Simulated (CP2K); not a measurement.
**C2H6FNOSi (SMILES C=C[Si](N)(O)F) at PM6**

Aim: the energy difference between two shapes of C2H6FNOSi at PM6, from 2 runs. 

The calculation is run with CP2K 2026.2.

2 further runs of the same task are left out: 2 that didn't finish.

## Step 1: The molecule

C2H6FNOSi has 12 atoms, charge 0, and is taken as a singlet. As SMILES, `C=C[Si](N)(O)F`. The shape is that of a PBE0-D4/def2-TZVP optimisation. This is one conformer, not always the lowest.

Bond lengths: C1–C2 1.331 Å, C2–Si3 1.847 Å, Si3–N4 1.700 Å, Si3–O5 1.636 Å, Si3–F6 1.596 Å, C1–H7 1.087 Å, C1–H8 1.086 Å, C2–H9 1.089 Å, N4–H10 1.008 Å, N4–H11 1.007 Å, O5–H12 0.958 Å. Some angles: C1–C2–Si3 123.4°, C2–Si3–N4 109.3°, C2–Si3–O5 114.8°, C2–Si3–F6 106.9°, N4–Si3–O5 109.2°, N4–Si3–F6 114.1°, O5–Si3–F6 102.7°, C1–C2–H9 118.2°, Si3–C2–H9 118.5°, C2–C1–H7 122.3°.

## Step 2: Energy and forces at PM6

Input file gas.inp:

```
&GLOBAL
 PROJECT gas
 RUN_TYPE ENERGY_FORCE
 PRINT_LEVEL MEDIUM
&END GLOBAL

&FORCE_EVAL
 METHOD QS
 &DFT
  &QS
   METHOD PM6
   EPS_DEFAULT 1.0E-10
   &SE
    &COULOMB
     CUTOFF [angstrom] 50
     RC_RANGE [angstrom] 0
    &END COULOMB
    &EXCHANGE
     CUTOFF [angstrom] 50
     RC_RANGE [angstrom] 0
    &END EXCHANGE
   &END SE
  &END QS
  &POISSON
   PERIODIC NONE
   POISSON_SOLVER ANALYTIC
  &END POISSON
  &SCF
   SCF_GUESS ATOMIC
   EPS_SCF 1.0E-06
   MAX_SCF 50
   &OT
    MINIMIZER DIIS
    PRECONDITIONER FULL_SINGLE_INVERSE
   &END OT
   &OUTER_SCF
    EPS_SCF 1.0E-06
    MAX_SCF 8
   &END OUTER_SCF
  &END SCF
  &PRINT
   &MOMENTS
    PERIODIC F
    REFERENCE COM
    MAX_MOMENT 1
   &END MOMENTS
   &MO_CUBES
    NLUMO 1
    NHOMO -1
    WRITE_CUBE F
   &END MO_CUBES
   &HIRSHFELD OFF
   &END HIRSHFELD
  &END PRINT
 &END DFT
 &SUBSYS
  &CELL
   ABC 11.6 12.7 11.5
   PERIODIC NONE
  &END CELL
  &COORD
   C      5.245600     7.680750     4.663050
   C      4.765300     6.903150     5.630850
   Si     5.347600     5.176050     5.930150
   N      6.884900     4.973150     5.233950
   O      4.346700     4.008750     5.372050
   F      5.311900     4.942250     7.508150
   H      4.882300     8.691250     4.497050
   H      6.026500     7.334150     3.991850
   H      3.979500     7.303750     6.269450
   H      7.254900     4.045450     5.101050
   H      7.620500     5.637650     5.411650
   H      4.157000     4.016650     4.433250
  &END COORD
 &END SUBSYS
 &PRINT
  &FORCES ON
  &END FORCES
 &END PRINT
&END FORCE_EVAL
```

On the command line:

```
$ OMP_NUM_THREADS=1 cp2k.psmp gas.inp > gas.out
```

Standard output:

```text
CP2K| version string:                                       CP2K version 2026.2
 CP2K| Input file name                                                   gas.inp

 GLOBAL| Basis set file name                                           BASIS_SET
 GLOBAL| Potential file name                                           POTENTIAL
 GLOBAL| Coordinate file name                                      __STD_INPUT__
 GLOBAL| Method name                                                        CP2K
 GLOBAL| Project name                                                        gas
 GLOBAL| Run type                                                   ENERGY_FORCE
 GLOBAL| FFT library                                                       FFTW3
 GLOBAL| Diagonalization library                                       ScaLAPACK
 GLOBAL| Global print level                                               MEDIUM
 GLOBAL| Total number of message passing processes                             1
 GLOBAL| Number of threads for this process                                    1
 GLOBAL| CPU model name                          Intel(R) Xeon(R) Platinum 8488C

 CELL| Volume [angstrom^3]:                                          1694.180000
 CELL| Vector a [angstrom]:      11.600     0.000     0.000   |a| =    11.600000
 CELL| Vector b [angstrom]:       0.000    12.700     0.000   |b| =    12.700000
 CELL| Vector c [angstrom]:       0.000     0.000    11.500   |c| =    11.500000
 CELL| Angle (b,c), alpha [degree]:                                    90.000000
 CELL| Angle (a,c), beta  [degree]:                                    90.000000
 CELL| Angle (a,b), gamma [degree]:                                    90.000000
 CELL| Numerically orthorhombic:                                             YES
 CELL| Periodicity                                                          NONE

 GENERATE|  Preliminary Number of Bonds generated:                             0
 GENERATE|  Achieved consistency in connectivity generation.

                                   2008 - 2015

 SEMIEMPIRICAL|                             Coulomb Integral cutoff/taper values
 SEMIEMPIRICAL| Cutoff [a.u.]                                             94.486
 SEMIEMPIRICAL| Taper  [a.u.]                                             94.486
 SEMIEMPIRICAL| Range  [a.u.]                                              0.000

 SEMIEMPIRICAL|                            Exchange Integral cutoff/taper values
 SEMIEMPIRICAL| Cutoff [a.u.]                                             94.486
 SEMIEMPIRICAL| Taper  [a.u.]                                             94.486
 SEMIEMPIRICAL| Range  [a.u.]                                              0.000

 ATOMIC KIND INFORMATION

  1. Atomic kind: C                                     Number of atoms:       2

     Orbital Basis Set                                             Carbon_STO-6G

       Number of orbital shell sets:                                           2
       Number of orbital shells:                                               2
       Number of primitive Cartesian functions:                               12
       Number of Cartesian basis functions:                                    4
       Number of spherical basis functions:                                    4
       Norm type:                                                              2

     AE Potential information for                                         Carbon
       Gaussian exponent of the core charge distribution:               3.373250
       Electronic configuration (s p d ...):                       2   2   0   0

  2. Atomic kind: Si                                    Number of atoms:       1

     Orbital Basis Set                                            Silicon_STO-6G

       Number of orbital shell sets:                                           3
       Number of orbital shells:                                               3
       Number of primitive Cartesian functions:                               18
       Number of Cartesian basis functions:                                   10
       Number of spherical basis functions:                                    9
       Norm type:                                                              2

     AE Potential information for                                        Silicon
       Gaussian exponent of the core charge distribution:               1.623245
       Electronic configuration (s p d ...):                       2   2   0   0

  3. Atomic kind: N                                     Number of atoms:       1

     Orbital Basis Set                                           Nitrogen_STO-6G

       Number of orbital shell sets:                                           2
       Number of orbital shells:                                               2
       Number of primitive Cartesian functions:                               12
       Number of Cartesian basis functions:                                    4
       Number of spherical basis functions:                                    4
       Norm type:                                                              2

     AE Potential information for                                       Nitrogen
       Gaussian exponent of the core charge distribution:               3.555556
       Electronic configuration (s p d ...):                       2   3   0   0

  4. Atomic kind: O                                     Number of atoms:       1

     Orbital Basis Set                                             Oxygen_STO-6G

[... 119 lines left out ...]
  ----------------------------------- OT ---------------------------------------

  Step     Update method      Time    Convergence         Total energy    Change
  ------------------------------------------------------------------------------
     1 OT DIIS     0.80E-01    0.0     0.27246438       -41.6737116936 -4.17E+01
     2 OT DIIS     0.80E-01    0.0     0.16418926       -43.8353567781 -2.16E+00
     3 OT DIIS     0.80E-01    0.0     0.12474079       -44.6647008187 -8.29E-01
[... 46 lines of this table left out ...]
    50 OT DIIS     0.80E-01    0.0     0.00030416       -49.4383787143 -7.07E-05

  Leaving inner SCF loop after reaching    50 steps.

  Core-core repulsion energy [eV]:                           2861.86394283491290
  Core Hamiltonian energy [eV]:                             -2237.79657094714685
  Two-electron integral energy [eV]:                        -3938.70814465421427
  Electronic energy [eV]:                                   -4207.15064327425353

  Total energy [eV]:                                        -1345.28670043934108

  Atomic reference energy [eV]:                              1337.92879127398123
  Heat of formation [kcal/mol]:                              -169.67742969405711

  outer SCF iter =    1 RMS gradient =   0.30E-03 energy =        -49.4383787143

  ----------------------------------- OT ---------------------------------------
  Minimizer      : DIIS                : direct inversion
                                         in the iterative subspace
                                         using   7 DIIS vectors
                                         safer DIIS on
  Preconditioner : FULL_SINGLE_INVERSE : inversion of
                                         H + eS - 2*(Sc)(c^T*H*c+const)(Sc)^T
  Precond_solver : DEFAULT
  stepsize       :    0.08000000                  energy_gap     :    0.08000000
  eps_taylor     :   0.10000E-15                  max_taylor     :             4
  ----------------------------------- OT ---------------------------------------

  Step     Update method      Time    Convergence         Total energy    Change
  ------------------------------------------------------------------------------
     1 OT DIIS     0.80E-01    0.0     0.00146692       -49.4384322802 -5.36E-05
     2 OT DIIS     0.80E-01    0.0     0.00115223       -49.4385288194 -9.65E-05
     3 OT DIIS     0.80E-01    0.0     0.00040764       -49.4386872977 -1.58E-04
[... 9 lines of this table left out ...]
    13 OT DIIS     0.80E-01    0.0     0.00000087       -49.4387153842 -1.84E-10

  *** SCF run converged in    13 steps ***

  Core-core repulsion energy [eV]:                           2861.86394283491290
  Core Hamiltonian energy [eV]:                             -2237.49461115348868
  Two-electron integral energy [eV]:                        -3939.33038674931868
  Electronic energy [eV]:                                   -4207.15980452814802

  Total energy [eV]:                                        -1345.29586169323557

  Atomic reference energy [eV]:                              1337.92879127398123
  Heat of formation [kcal/mol]:                              -169.88869324442854

  outer SCF iter =    2 RMS gradient =   0.87E-06 energy =        -49.4387153842
  outer SCF loop converged in   2 iterations or   63 steps

 POPULATION ANALYSIS

  # Atom   Element   Kind        Atomic population                    Net charge
       1      C         1                 4.262550                     -0.262550
       2      C         1                 4.266066                     -0.266066
       3      Si        2                 3.466828                      0.533172
[... 8 lines of this table left out ...]
      12      H         6                 0.644526                      0.355474
 # Total charge                          36.000000                     -0.000000

 SE_DIPOLE| Dipole type                                             non-periodic
 SE_DIPOLE| Moment [a.u.]          -0.68787553      -0.25757198       1.12697942
 SE_DIPOLE| Moment [Debye]         -1.74840504      -0.65468262       2.86449569
 SE_DIPOLE| Derivative [a.u.]       0.00000000       0.00000000       0.00000000

 *** WARNING in qs_scf_post_se.F:140 :: Printing of MO cube files not ***
 *** implemented for Semi-Empirical method.                           ***

 ENERGY| Total FORCE_EVAL ( QS ) energy [hartree]            -49.438715384265620

 FORCES| Atomic forces [hartree/bohr]
 FORCES|   Atom     x               y               z               |f|
 FORCES|      1  3.27496186E-03 -1.05086617E-03 -3.10809220E-03   4.63572346E-03
 FORCES|      2 -9.85853359E-04 -8.15971766E-03  8.36785492E-04   8.26154399E-03
 FORCES|      3 -2.10330365E-04  1.35302508E-02  2.01724941E-02   2.42907687E-02
[... 9 lines of this table left out ...]
 FORCES| Sum    -2.63677968E-16 -6.66133815E-16  3.05831749E-15
 FORCES| Total atomic force                                       3.14110907E-15

 MEMORY| Estimated peak process memory [MiB]                                 189

 -------------------------------------------------------------------------------
 ----                             MULTIGRID INFO                            ----
 -------------------------------------------------------------------------------
 total grid count     :          5256              cutoff [a.u.]            1.00

 -------------------------------------------------------------------------------
 -                                                                             -
 -                                T I M I N G                                  -
 -                                                                             -
 -------------------------------------------------------------------------------
 SUBROUTINE                       CALLS  ASD         SELF TIME        TOTAL TIME
                                MAXIMUM       AVERAGE  MAXIMUM  AVERAGE  MAXIMUM
 CP2K                                 1  1.0    0.005    0.005    0.497    0.497
 qs_forces                            1  2.0    0.000    0.000    0.486    0.486
 qs_energies                          1  3.0    0.000    0.000    0.483    0.483
 scf_env_do_scf                       1  4.0    0.000    0.000    0.479    0.479
 scf_env_do_scf_inner_loop           63  5.0    0.005    0.005    0.464    0.464
 qs_scf_new_mos                      63  6.0    0.000    0.000    0.408    0.408
 qs_scf_loop_do_ot                   63  7.0    0.000    0.000    0.408    0.408
 ot_scf_mini                         63  8.0    0.001    0.001    0.388    0.388
 dbcsr_multiply_generic            1289 11.2    0.019    0.019    0.328    0.328
 ot_mini                             63  9.0    0.000    0.000    0.240    0.240
 qs_ot_get_derivative                63 10.0    0.000    0.000    0.201    0.201
 make_m2s                          2578 12.2    0.010    0.010    0.163    0.163
 qs_ot_get_derivative_diag           49 11.0    0.001    0.001    0.125    0.125
 qs_ot_get_p                         65  8.9    0.000    0.000    0.116    0.116
 make_images                       2578 13.2    0.023    0.023    0.101    0.101
 -------------------------------------------------------------------------------

 -------------------------------------------------------------------------------
```

Wall time 1.4 s (1 thread of Intel Xeon Platinum 8488C (Sapphire Rapids), shared host); peak memory 0.19 GiB.

(Part 1 of 2 ends here.)
